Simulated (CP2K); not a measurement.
# GFN0-xTB run of CdN2H4 (SMILES [NH2][Cd][NH2])

Aim: the energy difference between two shapes of CdN2H4 at GFN0-xTB, from 2 runs. 

The results are computed with CP2K 2026.2.

4 further runs of the same task are left out: 4 set aside as unsound or not needed.

**1. The system as given**

CdN2H4 has 7 atoms, charge 0, and is taken as a singlet. SMILES: `[NH2][Cd][NH2]`. The coordinates come from a PBE0-D4/def2-TZVP relaxation.

Bond lengths: N1–Cd2 2.005 Å, Cd2–N3 2.005 Å, N1–H4 1.013 Å, N1–H5 1.013 Å, N3–H6 1.013 Å, N3–H7 1.013 Å. Angles: N1–Cd2–N3 173.5°, Cd2–N1–H4 113.2°, Cd2–N1–H5 113.2°, Cd2–N3–H6 113.2°, Cd2–N3–H7 113.2°, H4–N1–H5 106.6°, H6–N3–H7 106.6°.

**2. Energy and forces at GFN0-xTB**

molecule.inp

```
&FORCE_EVAL
 METHOD QUICKSTEP
 &DFT
  CHARGE 0
  MULTIPLICITY 1
  &QS
   METHOD XTB
   EPS_DEFAULT 1.0E-10
   &XTB
    GFN_TYPE 0
    CHECK_ATOMIC_CHARGES F
   &END XTB
  &END QS
  &POISSON
   PERIODIC NONE
   POISSON_SOLVER ANALYTIC
  &END POISSON
  &SCF
   SCF_GUESS ATOMIC
   EPS_SCF 1.0E-06
   MAX_SCF 150
   ADDED_MOS 2
   &DIAGONALIZATION
    ALGORITHM STANDARD
   &END DIAGONALIZATION
   &MIXING
    METHOD DIRECT_P_MIXING
    ALPHA 0.4
   &END MIXING
   &SMEAR ON
    METHOD FERMI_DIRAC
    ELECTRONIC_TEMPERATURE [K] 300
   &END SMEAR
  &END SCF
  &PRINT
   &MOMENTS
    PERIODIC F
    REFERENCE COM
    MAX_MOMENT 1
   &END MOMENTS
   &MO ON
    ENERGIES T
    OCCUPATION_NUMBERS T
    NDIGITS 6
    &EACH
     QS_SCF 0
    &END EACH
    ADD_LAST NUMERIC
   &END MO
   &HIRSHFELD OFF
   &END HIRSHFELD
  &END PRINT
 &END DFT
 &SUBSYS
  &CELL
   ABC [angstrom] 20.8 17.4 19.3
   PERIODIC NONE
  &END CELL
  &COORD
   UNIT bohr
   N     -3.5069537     0.4176295    -1.3985863
   Cd    -0.0653845    -0.0415740     0.1160292
   N      3.1737950    -0.6298457     1.9898816
   H     -4.3544959    -1.2364478    -1.8577898
   H     -3.4941036     1.4845688    -2.9874680
   H      3.5443703     0.7203636     3.2956824
   H      4.7029614    -0.7145054     0.8422509
  &END COORD
  &TOPOLOGY
   &CENTER_COORDINATES
   &END CENTER_COORDINATES
  &END TOPOLOGY
 &END SUBSYS
 &PRINT
  &FORCES ON
  &END FORCES
 &END PRINT
&END FORCE_EVAL

&GLOBAL
 PROJECT_NAME molecule
 RUN_TYPE ENERGY_FORCE
 PRINT_LEVEL MEDIUM
&END GLOBAL
```

The run is started by

```
$ OMP_NUM_THREADS=1 cp2k.psmp -i molecule.inp > molecule.out 2>&1
```

What it wrote, shortened:

```text
CP2K| version string:                                       CP2K version 2026.2
[...]
 GLOBAL| Method name                                                        CP2K
[...]
 GLOBAL| Run type                                                   ENERGY_FORCE
[...]
                             - Atoms:                                          7
[...]
                             - Spherical basis functions:                     20
[...]
 Number of electrons:                                                         16
[...]
  Fermi energy:                                                -0.33393573892877
[...]
 TB_DIPOLE| Moment [Debye]          0.69332093       0.44185925      -1.23064527
 TB_DIPOLE| Derivative [a.u.]       0.00000000       0.00000000       0.00000000
[...]
 ENERGY| Total FORCE_EVAL ( QS ) energy [hartree]             -8.884731539154780
 FORCES| Atomic forces [hartree/bohr]
 FORCES|   Atom     x               y               z               |f|
 FORCES|      1 -3.01793694E-03  2.02168483E-03  2.58540261E-03   4.45863876E-03
 FORCES|      2  4.27811799E-04  2.70053110E-04 -7.51560103E-04   9.05976935E-04
 FORCES|      3  2.04650238E-04 -3.76130863E-03  2.39189393E-03   4.46211620E-03
 FORCES|      4 -3.25111839E-03 -6.15730490E-03 -3.68496430E-04   6.97265832E-03
 FORCES|      5 -2.07841960E-04  4.87579643E-03 -5.05600146E-03   7.02707193E-03
 FORCES|      6  3.82945226E-04  4.30746491E-03  5.42178498E-03   6.93517507E-03
 FORCES|      7  5.46149003E-03 -1.55638574E-03 -4.22302353E-03   7.07701474E-03
 FORCES| Sum     3.12250226E-17  1.12757026E-17  6.41847686E-17
 FORCES| Total atomic force                                       7.22622171E-17
[...]
```

It took 0.26 s on 1 thread of Arm Neoverse V1, shared host.

**3. The distorted shape at the same level**

job.inp

```
&GLOBAL
   PROJECT_NAME job
   RUN_TYPE ENERGY_FORCE
   PRINT_LEVEL MEDIUM
&END GLOBAL

&FORCE_EVAL
   METHOD QS
   &DFT
      &QS
         METHOD XTB
         EPS_DEFAULT 1.0E-10
         &XTB
            GFN_TYPE 0
            CHECK_ATOMIC_CHARGES F
         &END XTB
      &END QS
      &POISSON
         PERIODIC NONE
         POISSON_SOLVER ANALYTIC
      &END POISSON
      &SCF
         SCF_GUESS ATOMIC
         EPS_SCF 1.0E-06
         MAX_SCF 150
         ADDED_MOS 2
         &DIAGONALIZATION
            ALGORITHM STANDARD
         &END DIAGONALIZATION
         &MIXING
            METHOD DIRECT_P_MIXING
            ALPHA 0.4
         &END MIXING
         &SMEAR ON
            METHOD FERMI_DIRAC
            ELECTRONIC_TEMPERATURE [K] 300
         &END SMEAR
      &END SCF
      &PRINT
         &MOMENTS
            PERIODIC F
            REFERENCE COM
            MAX_MOMENT 1
         &END MOMENTS
         &MO ON
            ENERGIES T
            OCCUPATION_NUMBERS T
            NDIGITS 6
            &EACH
               QS_SCF 0
            &END EACH
            ADD_LAST NUMERIC
         &END MO
         &HIRSHFELD OFF
         &END HIRSHFELD
      &END PRINT
   &END DFT
   &SUBSYS
      &CELL
         ABC 20.7 17.6 19.3
         PERIODIC NONE
      &END CELL
      &COORD
         UNIT bohr
         N     -3.4683466     0.2520895    -1.5642019
         Cd     0.0218433     0.1572006     0.1838855
         N      3.2771441    -0.9786551     1.9521438
         H     -4.4447719    -1.3696811    -1.6751742
         H     -3.3873568     1.6272980    -2.9087779
         H      3.4345735     0.7544297     3.4121972
         H      4.5191666    -0.7786560     0.4246914
      &END COORD
      &TOPOLOGY
         &CENTER_COORDINATES
         &END CENTER_COORDINATES
      &END TOPOLOGY
   &END SUBSYS
   &PRINT
      &FORCES ON
      &END FORCES
   &END PRINT
&END FORCE_EVAL
```

The run is started by

```
$ OMP_NUM_THREADS=1 cp2k.psmp job.inp > job.out
```

What it wrote, shortened:

```text
CP2K| version string:                                       CP2K version 2026.2
[...]
 GLOBAL| Method name                                                        CP2K
[...]
 GLOBAL| Run type                                                   ENERGY_FORCE
[...]
                             - Atoms:                                          7
[...]
                             - Spherical basis functions:                     20
[...]
 Number of electrons:                                                         16
[...]
  Fermi energy:                                                -0.34661939054368
[...]
 TB_DIPOLE| Moment [Debye]          0.82589220       1.76792168      -0.57873006
 TB_DIPOLE| Derivative [a.u.]       0.00000000       0.00000000       0.00000000
[...]
 ENERGY| Total FORCE_EVAL ( QS ) energy [hartree]             -8.861806841217279
 FORCES| Atomic forces [hartree/bohr]
 FORCES|   Atom     x               y               z               |f|
 FORCES|      1  1.79256857E-02  1.52325769E-02  1.80010867E-02   2.96209508E-02
 FORCES|      2 -3.40710988E-03 -3.00603664E-03  1.27119983E-04   4.54541676E-03
 FORCES|      3  2.96351469E-03  4.54820995E-02  3.13278117E-02   5.53067408E-02
 FORCES|      4 -5.91439549E-03  8.27998442E-04 -1.41705481E-02   1.53775840E-02
 FORCES|      5 -1.21049338E-02 -1.41689661E-02 -4.63042779E-03   1.92023406E-02
 FORCES|      6  3.53338793E-03 -5.02678182E-02 -4.85459824E-02   6.99717856E-02
 FORCES|      7 -2.99614915E-03  5.90014602E-03  1.78909400E-02   1.90754913E-02
 FORCES| Sum     7.37257477E-17  2.38524478E-16 -6.93889390E-18
 FORCES| Total atomic force                                       2.49755001E-16
[...]
```

Run time: 0.26 s. Hardware: 1 thread of Arm Neoverse V1, shared host.

**4. Results**

At GFN0-xTB:

| quantity | value |
| --- | --- |
| first shape: total energy | -8.88473 Eh |
| first shape: dipole moment (from atomic charges alone) | 1.48 D |
| first shape: HOMO energy | -11.98 eV |
| first shape: LUMO energy | -8.19 eV |
| first shape: HOMO–LUMO gap | 3.79 eV |
| first shape: dispersion energy | -2.51 kJ/mol |
| first shape: largest force on an atom | 0.364 eV/Å |
| distorted shape: total energy | -8.86181 Eh |
| distorted shape: dipole moment (from atomic charges alone) | 2.04 D |
| distorted shape: HOMO energy | -11.99 eV |
| distorted shape: LUMO energy | -8.54 eV |
| distorted shape: HOMO–LUMO gap | 3.45 eV |
| distorted shape: dispersion energy | -2.49 kJ/mol |
| distorted shape: largest force on an atom | 3.598 eV/Å |
| energy change with the atoms displaced | 0.624 eV |

**Reading.** With the atoms displaced the energy rises by 0.62 eV (14.4 kcal/mol). The first shape isn't relaxed at this level, so the change isn't measured from a minimum. The largest force (first shape) is 0.36 eV/Å: the shape isn't a stationary point for this species at this level. The dipole (first shape) comes from point charges on the atoms alone, without atomic dipoles, so it is partial. The dipole (distorted shape) comes from point charges on the atoms alone, without atomic dipoles, so it is partial.
